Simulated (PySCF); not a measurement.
# SnTe (SMILES [Sn][Te]): FCI/STO-6G

Aim: the vertical singlet–triplet gap of SnTe at FCI/STO-6G, from 2 runs. 

The results are computed with PySCF 2.14.0.

8 further runs of the same task are left out: 8 set aside as unsound or not needed.

**1. The system as given**

The species is SnTe (2 atoms), meant as a singlet with charge 0. As SMILES, `[Sn][Te]`. The coordinates come from a PBE0-D4/def2-TZVP relaxation.

Bond lengths: Sn1–Te2 2.518 Å.

**2. The energy at FCI/STO-6G**

run.py reads:

```python
from pyscf import gto, mcscf
from pyscf import fci

mol = gto.M(
    atom='''
Sn     0.000000     0.000000     0.017839
Te     0.000000     0.000000     4.775962
''',
    spin=0,
    unit='bohr',
    charge=0,
    max_memory=1860,
    basis='sto-6g',
    verbose=3,
)

mf = mol.RHF()
mf.conv_tol = 1e-10
mf.kernel()
if not mf.converged:
    mf = mf.newton().run(mf.mo_coeff, mf.mo_occ)

cas = mcscf.CASCI(mf, mf.mo_coeff.shape[-1] - 36, (mol.nelec[0] - 36, mol.nelec[1] - 36))  # full CI above the frozen core
cas.fcisolver = fci.direct_spin0.FCI(mol)  # even spin states alone
cas.kernel()
print('<S^2> = %.4f' % cas.fcisolver.spin_square(cas.ci, cas.ncas, cas.nelecas)[0])
etot = cas.e_tot
print('E = %.10f Eh' % etot)
```

Command:

```bash
$ OMP_NUM_THREADS=1 python run.py
```

What it wrote:

```text
converged SCF energy = -12575.0769634648
CASCI E = -12575.1508082348  E(CI) = -211.632788051078  S^2 = 0.0000000
<S^2> = 0.0000
E = -12575.1508082348 Eh
```

Wall time 43 s (1 thread of Arm Neoverse V1, shared host); peak memory 0.28 GiB.

**3. The triplet, same level**

geometry.xyz reads:

```xyz
2

Sn     0.000000     0.000000     0.009440
Te     0.000000     0.000000     2.527330
```

run.py reads:

```python
from pyscf import gto, mcscf

system = gto.M(
    atom='geometry.xyz',
    spin=2,
    charge=0,
    max_memory=1860,
    verbose=3,
    basis='sto-6g',
)

calc0 = system.ROHF()
calc0.conv_tol = 1e-10
calc0.kernel()
if not calc0.converged:
    calc0 = calc0.newton().run(calc0.mo_coeff, calc0.mo_occ)

cas = mcscf.CASCI(calc0, calc0.mo_coeff.shape[-1] - 36, (system.nelec[0] - 36, system.nelec[1] - 36))  # full CI above the frozen core
cas.fix_spin_(ss=2.0)
cas.kernel()
e_tot = cas.e_tot
print('E = %.10f Eh' % e_tot)
```

Command:

```bash
$ OMP_NUM_THREADS=1 python run.py
```

What it wrote:

```text
converged SCF energy = -12575.0125319174
CASCI E = -12575.0722597826  E(CI) = -211.588225868487  S^2 = 2.0000000
E = -12575.0722597826 Eh
```

Wall time 57 s (1 thread of Arm Neoverse V1, shared host); peak memory 0.24 GiB.

**4. Results**

Level: FCI/STO-6G, 36 core orbitals frozen.

```
                                             quantity            value
                                singlet: total energy  -12575.15081 Eh
        singlet: dipole moment (Hartree–Fock density)           4.23 D
         singlet: HOMO energy (Hartree–Fock orbitals)         -5.69 eV
         singlet: LUMO energy (Hartree–Fock orbitals)          3.64 eV
       singlet: HOMO–LUMO gap (Hartree–Fock orbitals)          9.33 eV
singlet: correlation energy (36 core orbitals frozen)        -73.8 mEh
                                triplet: total energy  -12575.07226 Eh
        triplet: dipole moment (Hartree–Fock density)           6.32 D
triplet: correlation energy (36 core orbitals frozen)        -59.7 mEh
     vertical energy of the triplet above the singlet         2.137 eV
```

At this shape the triplet lies 2.14 eV (206 kJ/mol) above the singlet. In a minimal basis such a difference can be off by several eV, whatever the method. Relativity is left out (singlet) although the molecule holds a heavy atom. Relativity is left out (triplet) although the molecule holds a heavy atom.
